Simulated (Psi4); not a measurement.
# C2H3ClSi (SMILES ClC1=C[SiH2]1): CAM-B3LYP/def2-SVP

What is the energy change on altering one bond length of C2H3ClSi at CAM-B3LYP/def2-SVP? 

Program for the calculation: Psi4 1.11.

1 further run of the same task is left out (set aside as unsound or not needed).

### 1 The structure to begin with

C2H3ClSi: 7 atoms, total charge 0, spin state singlet. As SMILES, `ClC1=C[SiH2]1`. The shape is that of a PBE0-D4/def2-TZVP optimisation.

Bond lengths: Cl1–C2 1.700 Å, C2–C3 1.327 Å, C2–Si4 1.804 Å, C3–Si4 1.819 Å, C3–H5 1.082 Å, Si4–H6 1.482 Å, Si4–H7 1.482 Å. Some angles: Cl1–C2–C3 135.8°, Cl1–C2–Si4 155.1°, C3–C2–Si4 69.2°, C2–C3–Si4 67.9°, C2–Si4–C3 43.0°, C2–C3–H5 137.0°, Si4–C3–H5 155.1°, C2–Si4–H6 121.6°, C2–Si4–H7 121.6°, C3–Si4–H6 121.6°.

### 2 A single-point energy at CAM-B3LYP/def2-SVP

Contents of c2h3clsi.in:

```
memory 2200 MB

molecule system {
  0 1
  Cl    -1.169200    -2.293300     0.411500
  C     -0.358000    -0.819900     0.163200
  C      0.836800    -0.330000     0.466700
  Si    -0.185900     0.871600    -0.438900
  H      1.727500    -0.673800     0.975600
  H     -0.837800     2.011300     0.248800
  H      0.047800     1.166200    -1.872600
  units angstrom
  symmetry c1
  no_reorient
  no_com
}

set {
  puream true
  e_convergence 1e-09
  d_convergence 1e-08
  scf_type pk
  dft_radial_points 99
  dft_spherical_points 590
}

energy_value, wavefunction = energy('cam-b3lyp/def2-SVP', return_wfn=True)
print_variables()
```

Launch:

```
$ psi4 c2h3clsi.in c2h3clsi.out -n 1
```

c2h3clsi.out:

```text
Psi4 1.11 release

   => Loading Basis Set <=

    Name: DEF2-SVP
    Role: ORBITAL
    Keyword: BASIS

         ---------------------------------------------------------
                                   SCF
                              RKS Reference
                        1 Threads,   2098 MiB Core
         ---------------------------------------------------------

  ==> Geometry <==

    Molecular point group: c1
    Full point group: C1

    Geometry (in Angstrom), charge = 0, multiplicity = 1:

       Center              X                  Y                   Z               Mass
    ------------   -----------------  -----------------  -----------------  -----------------
         CL          -1.169200000000    -2.293300000000     0.411500000000    34.968852682000
         C           -0.358000000000    -0.819900000000     0.163200000000    12.000000000000
         C            0.836800000000    -0.330000000000     0.466700000000    12.000000000000
         SI          -0.185900000000     0.871600000000    -0.438900000000    27.976926534650
         H            1.727500000000    -0.673800000000     0.975600000000     1.007825032230
         H           -0.837800000000     2.011300000000     0.248800000000     1.007825032230
         H            0.047800000000     1.166200000000    -1.872600000000     1.007825032230

  Running in c1 symmetry.

  Rotational constants: A =      0.50547  B =      0.06212  C =      0.05645 [cm^-1]
  Rotational constants: A =  15153.65308  B =   1862.45177  C =   1692.28272 [MHz]
  Nuclear repulsion =  179.922318629891919

  Charge       = 0
  Multiplicity = 1
  Electrons    = 46
  Nalpha       = 23
  Nbeta        = 23

  ==> Algorithm <==

  SCF Algorithm Type is PK.
  DIIS enabled.
  MOM disabled.
  Fractional occupation disabled.
  Guess Type is SAD.
  Energy threshold   = 1.00e-09
  Density threshold  = 1.00e-08
  Integral threshold = 1.00e-12

  ==> Primary Basis <==

  Basis Set: DEF2-SVP
    Blend: DEF2-SVP
    Number of shells: 37
    Number of basis functions: 79
    Number of Cartesian functions: 83
    Spherical Harmonics?: true
    Max angular momentum: 2

  ==> DFT Potential <==

   => LibXC <=

    Version 7.1.2

   => Composite Functional: CAM-B3LYP <=

    CAM-B3LYP Hyb-GGA Exchange-Correlation Functional

    Deriv               =              1
    GGA                 =           TRUE
    Meta                =          FALSE

    Exchange Hybrid     =           TRUE
    MP2 Hybrid          =          FALSE

   => Exchange Functionals <=

    0.3500         Becke 88 [omega = 0.3300]
    0.4600   Short-range recipe for B88 functional - erf [omega = 0.3300]

   => Exact (HF) Exchange <=

    0.4600            HF,LR [omega = 0.3300]
    0.1900               HF

   => Correlation Functionals <=

    0.1900   Vosko, Wilk & Nusair (VWN5)
    0.8100   Lee, Yang & Parr

   => LibXC Density Thresholds  <==

    XC_HYB_GGA_XC_CAM_B3LYP:  1.00E-14

   => Molecular Quadrature <=

    Radial Scheme          =       TREUTLER
    Pruning Scheme         =           NONE
    Nuclear Scheme         =       TREUTLER

    Blocking Scheme        =         OCTREE
    BS radius alpha        =              1
    Pruning alpha          =              1
    Radial Points          =             99
    Spherical Points       =            590
    Total Points           =         386699
    Total Blocks           =           2782
    Max Points             =            256
    Max Functions          =             77
    Weights Tolerance      =       1.00E-15

  ==> Integral Setup <==

  Using in-core PK algorithm.
   Calculation information:
      Number of atoms:                   7
      Number of AO shells:              37
      Number of primitives:             75
      Number of atomic orbitals:        83
      Number of basis functions:        79

      Integral cutoff                 1.00e-12
      Number of threads:                 1

  Performing in-core PK
  Using 14983140 doubles for integral storage.
  We computed 223535 shell quartets total.
  Whereas there are 247456 unique shell quartets.

  Computing range-separated integrals for PK
  We computed 223535 wK shell quartets total.
  Whereas there are 247456 wK unique shell quartets.

  ==> DiskJK: Disk-Based J/K Matrices <==

    J tasked:                  Yes
    K tasked:                  Yes
    wK tasked:                 Yes
    Omega:               3.300E-01
    Memory [MiB]:              867
    Schwarz Cutoff:          1E-12

  Cached 100.0% of DFT collocation blocks in 0.690 [GiB].

  Minimum eigenvalue in the overlap matrix is 2.3200125941E-03.
  Reciprocal condition number of the overlap matrix is 4.6023660415E-04.
    Using symmetric orthogonalization.

  ==> Pre-Iterations <==

  SCF Guess: Superposition of Atomic Densities via on-the-fly atomic UHF (no occupation information).

   -------------------------
    Irrep   Nso     Nmo
   -------------------------
     A         79      79
   -------------------------
    Total      79      79
   -------------------------

  ==> Iterations <==

                        Total Energy        Delta E     RMS |[F,P]|

   @RKS iter SAD:  -827.09106582606114   -8.27091e+02   0.00000e+00
   @RKS iter   1:  -827.13549739211669   -4.44316e-02   6.88227e-03 DIIS/ADIIS
   @RKS iter   2:  -827.11169367831837    2.38037e-02   7.16107e-03 DIIS/ADIIS
   @RKS iter   3:  -827.29968854778167   -1.87995e-01   5.86898e-04 DIIS/ADIIS
   @RKS iter   4:  -827.30086533935378   -1.17679e-03   2.54927e-04 DIIS/ADIIS
   @RKS iter   5:  -827.30104543202538   -1.80093e-04   1.23600e-04 DIIS/ADIIS
   @RKS iter   6:  -827.30109649834969   -5.10663e-05   1.82589e-05 DIIS
   @RKS iter   7:  -827.30109865614145   -2.15779e-06   3.80170e-06 DIIS
   @RKS iter   8:  -827.30109880106420   -1.44923e-07   1.14768e-06 DIIS
   @RKS iter   9:  -827.30109880801069   -6.94649e-09   3.38075e-07 DIIS
   @RKS iter  10:  -827.30109880886835   -8.57654e-10   7.43555e-08 DIIS
   @RKS iter  11:  -827.30109880891484   -4.64979e-11   1.77347e-08 DIIS
   @RKS iter  12:  -827.30109880891609   -1.25056e-12   3.33835e-09 DIIS
  Energy and wave function converged.

  ==> Post-Iterations <==

   Electrons on quadrature grid:
      Ntotal   =   46.0000000542 ; deviation = 5.422e-08

    Orbital Energies [Eh]
    ---------------------

    Doubly Occupied:

       1A   -101.582777     2A    -66.206443     3A    -10.313891
       4A    -10.273850     5A     -9.538101     6A     -7.308300
       7A     -7.298466     8A     -7.297397     9A     -5.375938
      10A     -3.738761    11A     -3.738370    12A     -3.736810
      13A     -0.958914    14A     -0.865946    15A     -0.621512
      16A     -0.590206    17A     -0.538485    18A     -0.462406
      19A     -0.451566    20A     -0.413634    21A     -0.366417
      22A     -0.329972    23A     -0.329454

    Virtual:

      24A      0.039674    25A      0.041849    26A      0.104854
      27A      0.115456    28A      0.125593    29A      0.169514
      30A      0.176283    31A      0.222952    32A      0.334172
      33A      0.367121    34A      0.410059    35A      0.433282
      36A      0.471404    37A      0.503220    38A      0.511615
      39A      0.551449    40A      0.562239    41A      0.604740
      42A      0.638282    43A      0.649182    44A      0.651026
      45A      0.687789    46A      0.706210    47A      0.754840
      48A      0.822843    49A      0.836214    50A      0.845671
      51A      0.858578    52A      0.877658    53A      0.908991
      54A      0.946685    55A      0.950490    56A      1.020077
      57A      1.038548    58A      1.119276    59A      1.154943
      60A      1.381875    61A      1.444341    62A      1.489237
      63A      1.620150    64A      1.623963    65A      1.656730
      66A      1.714820    67A      1.752147    68A      1.846198
      69A      1.911915    70A      2.062292    71A      2.073643
      72A      2.111969    73A      2.220987    74A      2.328487
      75A      2.353200    76A      2.472656    77A      2.531767
      78A      2.803140    79A      3.184781

    Final Occupation by Irrep:
              A
    DOCC [    23 ]
    NA   [    23 ]
    NB   [    23 ]

  @RKS Final Energy:  -827.30109880891609

   => Energetics <=

    Nuclear Repulsion Energy =            179.9223186298919188
    One-Electron Energy =               -1497.9273808898549305
    Two-Electron Energy =                 536.8578333321389664
    DFT Exchange-Correlation Energy =     -46.1538698810919072
    Empirical Dispersion Energy =           0.0000000000000000
    VV10 Nonlocal Energy =                  0.0000000000000000
    Total Energy =                       -827.3010988089160946

Computation Completed

Properties will be evaluated at   0.000000,   0.000000,   0.000000 [a0]

Properties computed using the SCF density matrix

 Multipole Moments:

 ------------------------------------------------------------------------------------
     Multipole            Electronic (a.u.)      Nuclear  (a.u.)        Total (a.u.)
 ------------------------------------------------------------------------------------

 L = 1.  Multiply by 2.5417464519 to convert [e a0] to [Debye]
 Dipole X            :         35.5322995          -35.2787301            0.2535694
 Dipole Y            :         59.2977421          -58.9205268            0.3772154
 Dipole Z            :         -7.5694807            7.5250784           -0.0444023
 Magnitude           :                                                    0.4566842

 ------------------------------------------------------------------------------------

	total time  =         16 seconds =       0.27 minutes

  Variable Map:
  ----------------------------------------------------------------------------
  "CURRENT ENERGY"              =>    -827.301098808916
  "CURRENT REFERENCE ENERGY"    =>    -827.301098808916
  "DD SOLVATION ENERGY"         =>       0.000000000000
  "DFT FUNCTIONAL TOTAL ENERGY" =>    -827.301098808916
  "DFT TOTAL ENERGY"            =>    -827.301098808916
  "DFT VV10 ENERGY"             =>       0.000000000000
  "DFT XC ENERGY"               =>     -46.153869881092
  "GRID ELECTRONS ALPHA"        =>      23.000000027110
  "GRID ELECTRONS BETA"         =>      23.000000027110
  "GRID ELECTRONS TOTAL"        =>      46.000000054221
  "NUCLEAR REPULSION ENERGY"    =>     179.922318629892
  "ONE-ELECTRON ENERGY"         =>   -1497.927380889855
  "PCM POLARIZATION ENERGY"     =>       0.000000000000
  "PE ENERGY"                   =>       0.000000000000
  "SCF ITERATION ENERGY"        =>    -827.301098808916
  "SCF ITERATIONS"              =>      12.000000000000
  "SCF TOTAL ENERGY"            =>    -827.301098808916
  "TWO-ELECTRON ENERGY"         =>     536.857833332139
  "XC GRID RADIAL POINTS"       =>      99.000000000000
  "XC GRID SPHERICAL POINTS"    =>     590.000000000000
  "XC GRID TOTAL POINTS"        =>  386699.000000000000

  Array Variable Map:
  ----------------------------------------------------------------------------
  "CURRENT DIPOLE"              =>       0.253569370574 ... -0.044402298078 1 by 3
  "SCF DIPOLE"                  =>       0.253569370574 ... -0.044402298078 1 by 3
  "SCF TOTAL ENERGIES"          =>    -827.091065826061 ... -827.301098808916 1 by 13

    Psi4 run time: 0:00:15.84
```

Run time: 18 s. Hardware: 1 thread of Intel Xeon Platinum 8259CL at 2.50GHz (Skylake/Cascade Lake), shared host; peak memory 1 GiB.

(Continued in part 2 of 2.)
